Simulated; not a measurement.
# Bi2B3Br: a trial structure relaxed, part 3 of 3

The task: take a trial cell of Bi2B3Br to zero force and stress.

DFT PBE, scalar-relativistic, plane waves, PAW. The steps go on from the part before.

### Step 5. Final relaxation

The end of the coarse run is made exact in the group found at a tolerance of 0.06 Å and reduced to its primitive cell.

File input.yaml:

```yaml
crystal:
  lattice:
    - [3.4999219851, 0.0, 0.0]
    - [0.0, 3.4999219851, 0.0]
    - [0.0, 0.0, 10.781759607]
  atoms:
    - { symbol: B, position: [0.5, 0.5, 0.0] }
    - { symbol: B, position: [0.0, 0.5, 0.4300976705] }
    - { symbol: B, position: [0.5, 0.0, 0.5699023295] }
    - { symbol: Bi, position: [0.0, 0.5, 0.6570208425] }
    - { symbol: Bi, position: [0.5, 0.0, 0.3429791575] }
    - { symbol: Br, position: [0.0, 0.0, 0.0] }
basis:
  ecutwfc: 420
kpoints:
  mp_grid: { grid: [10, 10, 4] }
hamiltonian:
  xc: pbe
scf:
  occupations: { method: gaussian, width: 0.1 }
output:
  forces: true
  stress: true
  eigenvalues: true
  write_density: true
  write_potential: true
  elf: true
  volumetric_format: npy
relax:
  adjacent_minimum: "off"
  f_tol: 0.01
  max_steps: 80
  cell: { stress_tol: 0.05 }
```

Command:

```sh
> dft run input.yaml --threads 1 --pin off --max-ram 2560MiB --backend cpu --events-out ev --progress --plain --runs-dir out
```

Output:

```text
Warning: RAYON_NUM_THREADS=1 ignored (pool sized by the plan → 1); use --threads N
Engine: dft, aarch64-unknown-linux-gnu
Pseudopotentials: kind: paw
Pseudopotential: B, paw, valence charge 3, recommended cutoff 420 eV (normal), B.paw
Pseudopotential: Bi, paw, valence charge 15, recommended cutoff 420 eV (normal), Bi.paw
Pseudopotential: Br, paw, valence charge 7, recommended cutoff 420 eV (normal), Br.paw
Functional definition: PBE
  parameter kappa = 0.804
  parameter beta = 0.06672455060314922
  exchange = pbe_x(kappa = kappa, mu = beta*pi^2/3)
  correlation = pbe_c(beta = beta)
Crystal: 6 atoms, lattice volume = 132.071 Å³
Basis set: ecut = 420 eV, 2577 PW (Γ), exchange–correlation on 48×48×150 points (8 copies of the dense FFT grid, shifted against one another)
Bands: 29, of which v1, the nominal top of the filled ones, is band 23 counted from 1 (22 counted from 0)
Symmetry: 8 space group operations
Space group: P-4m2 (ITA 115), of the structure as read, at distance tolerance 5.1e-5 Å
k-points: 63 of 400 (time reversal used)
Non-local potential: B, projectors of the file, l = 0: 2, l = 1: 2, l = 2: 1
Non-local potential: Bi, projectors of the file, l = 0: 2, l = 1: 2, l = 2: 2, l = 3: 2
Non-local potential: Br, projectors of the file, l = 0: 2, l = 1: 2, l = 2: 2
PAW form: soft (Blöchl's): semilocal exchange-correlation on the pseudo side does not see the compensation charge
PAW one-centre angular grid: B, 110 points (default); XC on 64 Gauss nodes
PAW one-centre angular grid: Bi, 590 points (default); XC on 64 Gauss nodes
PAW one-centre angular grid: Br, 110 points (default); XC on 64 Gauss nodes
Initial density: superposition of atomic densities (neutral atoms: chi_scale 0, normalization atom), corrected by the library's trained network
Initial wavefunctions: pseudopotential atomic-orbital guess
Functional: x = pbe(κ = 0.804, μ = 0.2195149727645171), c = pbe(β = 0.06672455060314922)
SCF iter   1: F=—  HF=-28035.651056 eV  |F-HF|=—  |Δ(HF+E_count)|=         —  Δρ=4.58e-3  dr2=2.31e-1  ethr=1.77e-3  ⟨swp⟩=6.3  Hψ=8474  notcnv=0
preconditioner: auto → LDOS  [metal: Δε(μ)=0.014 eV  Ē_g=8.056 eV  σ=0.100 eV  W_gap=0.08  n_scr=26 (ndim 8)  ℏωp=16.5 eV  f_vac=0.023  D(μ)=2.70/eV (n_scr^D=18)  β→1.0]
SCF iter   2: F=—  HF=-28035.636680 eV  |F-HF|=—  |Δ(HF+E_count)|=   1.44e-2  Δρ=1.75e-3  dr2=2.10e-2  ethr=5.03e-4  ⟨swp⟩=1.5  Hψ=2383  notcnv=0  defer=18
SCF iter   3: F=—  HF=-28035.635102 eV  |F-HF|=—  |Δ(HF+E_count)|=   1.58e-3  Δρ=5.80e-4  dr2=1.72e-3  ethr=4.57e-5  ⟨swp⟩=2.8  Hψ=3215  notcnv=0  defer=18
SCF iter   4: F=—  HF=-28035.634896 eV  |F-HF|=—  |Δ(HF+E_count)|=   2.06e-4  Δρ=1.68e-4  dr2=6.14e-5  ethr=3.74e-6  ⟨swp⟩=2.1  Hψ=2932  notcnv=0  defer=18
SCF iter   5: F=—  HF=-28035.634863 eV  |F-HF|=—  |Δ(HF+E_count)|=   3.30e-5  Δρ=7.16e-5  dr2=1.71e-5  ethr=1.34e-7  ⟨swp⟩=3.0  Hψ=3491  notcnv=0  defer=15
SCF iter   6: F=—  HF=-28035.634863 eV  |F-HF|=—  |Δ(HF+E_count)|=   6.61e-7  Δρ=2.08e-5  dr2=1.44e-6  ethr=3.72e-8  ⟨swp⟩=2.5  Hψ=3102  notcnv=0  defer=15
SCF iter   7: F=-28035.634863 eV  HF=-28035.634863 eV  |F-HF|=1.97e-9  |Δ(HF+E_count)|=   6.37e-8  Δρ=3.85e-6  dr2=3.11e-8  ethr=2.17e-10  ⟨swp⟩=12.5  Hψ=15576  notcnv=0
SCF 1 converged in 7 iterations: F = -28035.634863 eV  dr2 = 3.11e-8
relax step   1: F+E_penalty+E_count = -28035.63486346 eV  Δ(F+E_penalty+E_count) = +0.000e0 eV  max|allowed force component| = 2.935e-1 eV/Å  Δτ_max = 0.0000 Å  P = +0.454 GPa  Ω = 132.071 Å³  (7 SCF iters, dr2 threshold 1.00e-7 eV, accepted)
Crystal: 6 atoms, lattice volume = 134.551 Å³
Basis set: ecut = 420 eV, 2625 PW (Γ), exchange–correlation on 48×48×150 points (8 copies of the dense FFT grid, shifted against one another)
Initial density: handed on by an earlier stage of this run
Initial wavefunctions: those handed on with the density
iter 1 solved again at ethr=3.41e-4 eV; its pass at ethr=3.10e-3 eV (dr2=1.57e-1 eV) is discarded
SCF iter   1: F=—  HF=-28035.672053 eV  |F-HF|=—  |Δ(HF+E_count)|=         —  Δρ=4.36e-3  dr2=1.56e-1  ethr=3.41e-4  ⟨swp⟩=1.0  Hψ=10022  notcnv=0
preconditioner: auto → LDOS  [metal: Δε(μ)=0.011 eV  Ē_g=7.348 eV  σ=0.100 eV  W_gap=0.06  n_scr=26 (ndim 8)  ℏωp=15.8 eV  f_vac=0.031  D(μ)=2.76/eV (n_scr^D=18)  β→1.0]
SCF iter   2: F=—  HF=-28035.658148 eV  |F-HF|=—  |Δ(HF+E_count)|=   1.39e-2  Δρ=2.03e-3  dr2=8.34e-3  ethr=3.40e-4  ⟨swp⟩=2.0  Hψ=2399  notcnv=0  defer=3
SCF iter   3: F=—  HF=-28035.656382 eV  |F-HF|=—  |Δ(HF+E_count)|=   1.77e-3  Δρ=5.78e-4  dr2=1.01e-3  ethr=1.81e-5  ⟨swp⟩=2.2  Hψ=3270  notcnv=0  defer=3
SCF iter   4: F=—  HF=-28035.656113 eV  |F-HF|=—  |Δ(HF+E_count)|=   2.69e-4  Δρ=1.91e-4  dr2=2.09e-4  ethr=2.19e-6  ⟨swp⟩=2.1  Hψ=3061  notcnv=0  defer=3
SCF iter   5: F=—  HF=-28035.656086 eV  |F-HF|=—  |Δ(HF+E_count)|=   2.66e-5  Δρ=7.20e-5  dr2=1.57e-5  ethr=4.54e-7  ⟨swp⟩=1.4  Hψ=1806  notcnv=0  defer=3
SCF iter   6: F=—  HF=-28035.656086 eV  |F-HF|=—  |Δ(HF+E_count)|=   7.50e-7  Δρ=1.97e-5  dr2=7.84e-7  ethr=3.41e-8  ⟨swp⟩=2.0  Hψ=2295  notcnv=0  defer=3
SCF iter   7: F=-28035.656086 eV  HF=-28035.656086 eV  |F-HF|=4.02e-9  |Δ(HF+E_count)|=   7.71e-8  Δρ=4.54e-6  dr2=3.92e-8  ethr=1.30e-9  ⟨swp⟩=14.0  Hψ=14997  notcnv=0
SCF 2 converged in 7 iterations: F = -28035.656086 eV  dr2 = 3.92e-8
relax step   2: F+E_penalty+E_count = -28035.65608566 eV  Δ(F+E_penalty+E_count) = -2.122e-2 eV  max|allowed force component| = 9.287e-2 eV/Å  Δτ_max = 0.0827 Å  P = -0.305 GPa  Ω = 134.551 Å³  energy of the carried Pulay correction = -8.941e-4 eV  (7 SCF iters, dr2 threshold 6.00e-7 eV, accepted)
Crystal: 6 atoms, lattice volume = 134.366 Å³
Basis set: ecut = 420 eV, 2617 PW (Γ), exchange–correlation on 48×48×150 points (8 copies of the dense FFT grid, shifted against one another)
iter 1 solved again at ethr=6.76e-5 eV; its pass at ethr=3.10e-3 eV (dr2=3.11e-2 eV) is discarded
SCF iter   1: F=—  HF=-28035.661425 eV  |F-HF|=—  |Δ(HF+E_count)|=         —  Δρ=1.90e-3  dr2=3.13e-2  ethr=6.76e-5  ⟨swp⟩=1.3  Hψ=8349  notcnv=0
preconditioner: auto → LDOS  [metal: Δε(μ)=0.015 eV  Ē_g=7.955 eV  σ=0.100 eV  W_gap=0.09  n_scr=26 (ndim 8)  ℏωp=16.3 eV  f_vac=0.033  D(μ)=2.01/eV (n_scr^D=4)  β→1.0]
SCF iter   2: F=—  HF=-28035.659226 eV  |F-HF|=—  |Δ(HF+E_count)|=   2.20e-3  Δρ=3.79e-4  dr2=3.61e-4  ethr=6.76e-5  ⟨swp⟩=1.0  Hψ=1830  notcnv=0
SCF iter   3: F=—  HF=-28035.659140 eV  |F-HF|=—  |Δ(HF+E_count)|=   8.59e-5  Δρ=1.77e-4  dr2=9.69e-5  ethr=7.84e-7  ⟨swp⟩=3.0  Hψ=3551  notcnv=0
SCF iter   4: F=—  HF=-28035.659126 eV  |F-HF|=—  |Δ(HF+E_count)|=   1.37e-5  Δρ=6.59e-5  dr2=3.03e-5  ethr=2.11e-7  ⟨swp⟩=2.7  Hψ=3004  notcnv=0
SCF iter   5: F=—  HF=-28035.659125 eV  |F-HF|=—  |Δ(HF+E_count)|=   6.65e-7  Δρ=2.44e-5  dr2=1.72e-6  ethr=6.60e-8  ⟨swp⟩=2.1  Hψ=2685  notcnv=0
SCF iter   6: F=-28035.659125 eV  HF=-28035.659125 eV  |F-HF|=9.36e-9  |Δ(HF+E_count)|=   3.21e-7  Δρ=5.89e-6  dr2=6.13e-8  ethr=1.17e-9  ⟨swp⟩=13.0  Hψ=15718  notcnv=0
SCF 3 converged in 6 iterations: F = -28035.659125 eV  dr2 = 6.13e-8
relax step   3: F+E_penalty+E_count = -28035.65912513 eV  Δ(F+E_penalty+E_count) = -3.039e-3 eV  max|allowed force component| = 4.748e-2 eV/Å  Δτ_max = 0.0221 Å  P = +0.135 GPa  Ω = 134.366 Å³  energy of the carried Pulay correction = -8.280e-4 eV  (6 SCF iters, dr2 threshold 5.39e-7 eV, accepted)
[... 9 lines left out ...]
relax step   4: F+E_penalty+E_count = -28035.65942333 eV  Δ(F+E_penalty+E_count) = -2.982e-4 eV  max|allowed force component| = 6.602e-3 eV/Å  Δτ_max = 0.0031 Å  P = +0.006 GPa  Ω = 134.644 Å³  energy of the carried Pulay correction = -9.272e-4 eV  (5 SCF iters, dr2 threshold 2.21e-7 eV, accepted)
[... 12 lines left out ...]
relax step   5: F+E_penalty+E_count = -28035.65943793 eV  Δ(F+E_penalty+E_count) = -1.460e-5 eV  max|allowed force component| = 8.344e-3 eV/Å  Δτ_max = 0.0043 Å  P = +0.002 GPa  Ω = 134.993 Å³  energy of the carried Pulay correction = -1.052e-3 eV  (8 SCF iters, accepted)
[... 14 lines left out ...]
relax step   6: F+E_penalty+E_count = -28035.65928268 eV  Δ(F+E_penalty+E_count) = +1.552e-4 eV  max|allowed force component| = 3.457e-3 eV/Å  Δτ_max = 0.0135 Å  P = +0.007 GPa  Ω = 135.976 Å³  energy of the carried Pulay correction = -1.400e-3 eV  (9 SCF iters, accepted)
[... 12 lines left out ...]
relax step   7: F+E_penalty+E_count = -28035.65918268 eV  Δ(F+E_penalty+E_count) = +1.000e-4 eV  max|allowed force component| = 8.655e-4 eV/Å  Δτ_max = 0.0046 Å  P = +0.004 GPa  Ω = 136.315 Å³  energy of the carried Pulay correction = -1.520e-3 eV  (8 SCF iters, accepted)
Initial wavefunctions: pseudopotential atomic-orbital guess (no wavefunctions were taken with the density)
iter 1 solved again at ethr=1.82e-7 eV; its pass at ethr=3.10e-3 eV (dr2=8.38e-5 eV) is discarded
SCF iter   1: F=—  HF=-28035.660020 eV  |F-HF|=—  |Δ(HF+E_count)|=         —  Δρ=1.53e-4  dr2=1.18e-6  ethr=1.82e-7  ⟨swp⟩=4.0  Hψ=14532  notcnv=0
preconditioner: auto → LDOS  [metal: Δε(μ)=0.013 eV  Ē_g=7.838 eV  σ=0.100 eV  W_gap=0.08  n_scr=26 (ndim 8)  ℏωp=16.1 eV  f_vac=0.039  D(μ)=2.43/eV (n_scr^D=10)  β→1.0]
SCF iter   2: F=—  HF=-28035.660820 eV  |F-HF|=—  |Δ(HF+E_count)|=   8.00e-4  Δρ=9.33e-6  dr2=4.20e-7  ethr=2.56e-9  ⟨swp⟩=2.3  Hψ=3295  notcnv=0
SCF iter   3: F=—  HF=-28035.660820 eV  |F-HF|=—  |Δ(HF+E_count)|=   1.00e-7  Δρ=3.06e-6  dr2=2.04e-8  ethr=9.13e-10  ⟨swp⟩=3.0  Hψ=3376  notcnv=0
SCF iter   4: F=—  HF=-28035.660820 eV  |F-HF|=—  |Δ(HF+E_count)|=   9.17e-8  Δρ=1.84e-6  dr2=1.52e-8  ethr=4.43e-11  ⟨swp⟩=2.2  Hψ=3292  notcnv=0
SCF iter   5: F=—  HF=-28035.660820 eV  |F-HF|=—  |Δ(HF+E_count)|=   1.37e-9  Δρ=3.21e-7  dr2=2.13e-10  ethr=3.30e-11  ⟨swp⟩=2.0  Hψ=3061  notcnv=0
SCF iter   6: F=-28035.660820 eV  HF=-28035.660820 eV  |F-HF|=1.46e-11  |Δ(HF+E_count)|=  5.09e-10  Δρ=9.15e-8  dr2=3.06e-11  ethr=1.00e-12  ⟨swp⟩=8.2  Hψ=10698  notcnv=0
SCF 8 converged in 6 iterations: F = -28035.660820 eV  dr2 = 3.06e-11
relax step   8: F+E_penalty+E_count = -28035.66081999 eV  Δ(F+E_penalty+E_count) = -1.637e-3 eV  max|allowed force component| = 7.081e-4 eV/Å  Δτ_max = 0.0000 Å  P = +0.011 GPa  Ω = 136.315 Å³  stress off target by 1.19e-2 GPa  SCF on the basis re-selected at this cell (its energy is not comparable with the rows above)  (6 SCF iters)
basis re-selected at this cell: Δ(F+E_penalty+E_count) = -1.637e-3 eV, ΔP = +0.007 GPa vs the last step (what re-selecting the basis moved, of the pressure what is left beyond the Pulay correction that the steps carried, after the strain that the cell walked since its last selection, with what the two solves' SCF thresholds leave and, on support functions, any second-order correction that the steps lacked; it is no measure of the basis error at this ecutwfc). This SCF's stress stands 1.19e-2 GPa from its target on what of the cell is left free (relax.cell.stress_tol is 5.00e-2 GPa) and its largest allowed force component is 7.08e-4 eV/Å (relax.f_tol is 1.00e-2 eV/Å): within both
SCF converged after 6 iterations
Free energy (F): -28035.660820 eV
Harris-Foulkes:  -28035.660820 eV  (|F-HF|=1.46e-11)
Internal energy: -28035.648685 eV  (E = F + TS)
E sigma→0 (E₀):  -28035.654752 eV
Entropy (-TS):   -0.012135 eV (-2.023 meV/atom)
Fermi energy:    7.407271 eV
--- Per-component energies (eV) ---
  E_band       = -266.812858
  E_kinetic    = 851.569876
  E_local      = -4589.509680  (includes V_loc(G=0)·N_el)
  E_nonlocal   = 1235.705330
  E_hartree    = 1660.657673
  E_xc         = -653.039087
  E_vxc        = -493.063495  (∫ρ·V_xc dr)
  E_paw        = -23809.485259  (= ΣΔE_a)
  E_vpaw       = -592.829627  (= ΣTr[D̂ρ^β])
  E_aug_tail   = -0.000874  (compensation charges beyond the density's cutoff)
  E_ewald      = -2731.546664
  E_smearing   = -0.012135  (= −TS)
  E_closure    = 0.000000  (closes the sum)
  Σ components = -28035.660820   (vs F -28035.660820, Δ=0.00e0)
--- Forces (eV/Å), atoms counted from 1 ---
  atom   1  B     -0.00000000    -0.00000000     0.00000000
  atom   2  B      0.00000000    -0.00000000    -0.00070805
  atom   3  B     -0.00000000    -0.00000000     0.00070805
  atom   4  Bi    -0.00000000     0.00000000    -0.00050074
  atom   5  Bi    -0.00000000     0.00000000     0.00050074
  atom   6  Br     0.00000000     0.00000000     0.00000000
  max |Σ_I F_I| component: 4.16e-17 eV/Å
--- Stress (GPa, compression-positive) ---
        0.011858      -0.000000      -0.000000
       -0.000000       0.011858       0.000000
       -0.000000       0.000000       0.010553
  P = ⅓ Tr σ = 0.0114 GPa (0.114 kbar)
--- Band table (eV; the first three rows and the last of 63) ---
  k-point 0: bands = ["-15.4316", "-15.4274", "-15.3012", "-15.2991", "-15.2773", "-15.2745", "-15.2341", "-15.2341", "-15.2165", "-15.2165", "-9.3325", "-6.1179", "-4.6146", "1.2643", "2.4558", "3.2822", "3.2822", "3.2867", "4.8859", "5.7403", "5.7403", "6.3534", "7.9820", "8.2713", "8.2713", "9.4689", "10.3760", "12.0763", "12.2107"]
  k-point 1: bands = ["-15.4316", "-15.4274", "-15.3012", "-15.2992", "-15.2773", "-15.2745", "-15.2341", "-15.2341", "-15.2165", "-15.2165", "-9.3325", "-6.1195", "-4.6106", "1.1638", "2.6582", "3.2647", "3.2822", "3.2822", "4.8788", "5.7396", "5.7396", "6.1578", "7.9817", "8.2733", "8.2733", "9.3547", "10.9129", "12.0512", "12.2110"]
  k-point 2: bands = ["-15.4316", "-15.4274", "-15.3012", "-15.2992", "-15.2772", "-15.2745", "-15.2341", "-15.2341", "-15.2165", "-15.2165", "-9.3324", "-6.1210", "-4.6066", "1.0813", "2.8758", "3.2182", "3.2823", "3.2823", "4.8686", "5.7390", "5.7390", "5.9677", "7.9814", "8.2752", "8.2752", "9.2949", "11.6723", "11.8049", "12.2113"]
  k-point 62: bands = ["-15.3855", "-15.3855", "-15.2813", "-15.2805", "-15.2529", "-15.2521", "-15.2180", "-15.2180", "-15.2164", "-15.2164", "-8.2595", "-2.4120", "-2.4120", "0.8341", "0.8341", "2.0987", "2.1046", "2.1189", "2.6310", "2.6310", "4.1620", "4.2383", "4.2518", "6.6290", "6.6290", "8.1895", "10.0665", "10.2438", "12.3159"]
--- Relaxed structure (7 steps of the walk, 7 accepted, 1 SCFs on fresh bases) ---
  F+E_penalty+E_count = -28035.66081999 eV   max|allowed force component| = 7.081e-4 eV/Å   (the final SCF, on the basis selected at the relaxed cell)
  cell:  # Å, volume = 136.3154 Å³
    - [3.521354096059647, 2.6472404348067267e-34, -1.336856419577397e-32]
    - [2.6472404348067267e-34, 3.521354096059647, 0.0]
    - [-4.1182816663687417e-32, 0.0, 10.993231866902553]
  atoms:
    - { symbol: B, position: [0.5000000000000001, 0.5000000000000001, 2.1452570999023785e-19] }
    - { symbol: B, position: [4.8607886826752975e-34, 0.5000000000000001, 0.4367702004747267] }
    - { symbol: B, position: [0.5000000000000001, -4.9519432815321315e-67, 0.5632297995252733] }
    - { symbol: Bi, position: [1.0150335612360184e-32, 0.5000000000000001, 0.6543320000658659] }
    - { symbol: Bi, position: [0.5000000000000001, -3.039129554858852e-67, 0.3456679999341341] }
    - { symbol: Br, position: [-1.2500481083936692e-32, -1.8861202819834115e-85, 2.1452570999023785e-19] }
```

Run time: 2.8 min. Hardware: 1 thread of Arm Neoverse V2, shared host; peak memory 0.48 GiB.

Step by step:

```
step  E - E(step 1) (eV/cell)  largest force component (eV/Å)  pressure (GPa)  volume (Å³)
   1                   0.0000                          0.2935            0.45       132.07
   2                  -0.0212                          0.0929           -0.30       134.55
   3                  -0.0243                          0.0475            0.13       134.37
   4                  -0.0246                          0.0066            0.01       134.64
   5                  -0.0246                          0.0083            0.00       134.99
   6                  -0.0244                          0.0035            0.01       135.98
   7                  -0.0243                          0.0009            0.00       136.32
   8                  -0.0260                          0.0007            0.01       136.32
```

Step 1 is the start. Step 8 repeats the geometry before it on a plane-wave basis chosen anew for that cell, so its energy need not be comparable with the rows above.

|  | before | after | change |
| --- | --- | --- | --- |
| a (Å) | 3.500 | 3.521 | +0.6 % |
| b (Å) | 3.500 | 3.521 | +0.6 % |
| c (Å) | 10.782 | 10.993 | +2.0 % |
| volume (Å³/atom) | 22.01 | 22.72 | +3.2 % |
| shortest distance (Å) | 2.447 | 2.392 | -2.2 % |
| space group (0.01 Å) | P-4m2 | P-4m2 | same |

The run keeps the 8 symmetry operations of the start, so it could not have lowered the symmetry.

Density in a lattice plane of the grid's cell (edges 3.52 and 10.99 Å, at 0.000 of the third edge), which holds B and Bi and Br.

Values in e/Å³, 12 rows by 6 columns:
```
0.77 0.45 0.11 0.04 0.11 0.45
0.04 0.03 0.01 0.01 0.01 0.03
0.04 0.04 0.02 0.02 0.02 0.04
0.11 0.12 0.16 0.19 0.16 0.12
0.11 0.19 0.54 0.45 0.54 0.19
0.07 0.12 0.36 0.62 0.36 0.12
0.11 0.19 0.74 1.91 0.74 0.19
0.11 0.35 3.73 7.65 3.73 0.35
0.04 0.10 0.36 0.64 0.36 0.10
0.04 0.03 0.03 0.04 0.03 0.03
0.77 0.45 0.11 0.04 0.11 0.45
0.08 1.12 0.32 0.10 0.32 1.12
```
Columns run along the first of these edges and rows up along the second, over one cell in 6 and 12 even steps from the bottom left corner. Atoms in the plane (fractional): B at (0.50, 0.56), Bi at (0.50, 0.35), Br at (1.00, 0.00).

ELF in the same plane.

Ten even steps from ' ' (0.01) to '@' (0.87):
```
**@@@@--  --@@@@
@@@@**..  ..**@@
--::..      ..::
                
                
......::--::....
..::++%%%%%%++::
..--%%%%==%%%%--
  ::**--  --**::
  ..++%%@@%%++..
  ..--==++==--..
..::--==::==--::
..--==..==..==--
..--++==::==++--
  --**********--
    ::++**++::  
--::          ::
@@@@**..  ..**@@
**@@%%--  --%%@@
  ::@@--  --@@::
```
Columns run along the first of these edges and rows up along the second, over one cell in 8 and 20 even steps from the bottom left corner. Atoms in the plane (fractional): B at (0.50, 0.56), Bi at (0.50, 0.35), Br at (1.00, 0.00).

Both are smooth fields of the valence electrons: close to the nuclei they are not physical.

The highest ELF values outside the cores: 0.91 beside Br, off the lines to its neighbours, 0.8 Å from Br; 0.88 in the shell around B, 0.7 Å from B; 0.85 in the shell around Br, 0.8 Å from Br.

### Step 6. Outcome

This closing draws on all 3 parts. Changes of volume or cell count from the first structure of part 1.

```
                              quantity                                                                       value
symmetry at the end (tolerance 0.05 Å)                                                 space group P-4m2 (No. 115)
                     conventional cell  a = 3.521 Å, b = 3.521 Å, c = 10.993 Å, α = 90.00°, β = 90.00°, γ = 90.00°
                                volume                                                               22.72 Å³/atom
              energy over the elements                                                               +1.39 eV/atom
                       gap on the mesh                                                                none (metal)
```

What this shows: The space group P-4m2 (No. 115) is kept, and the volume per atom grows by 15.6 % from the first guess. The formation energy is positive, so the separate elements lie lower. No finished test with a distortion of lower symmetry is shown, so the end may be a saddle point. The runs treat Bi without spin-orbit coupling. Layers here are held mostly by dispersion, which this level lacks, so their spacing and the stiffness across them are unreliable there.
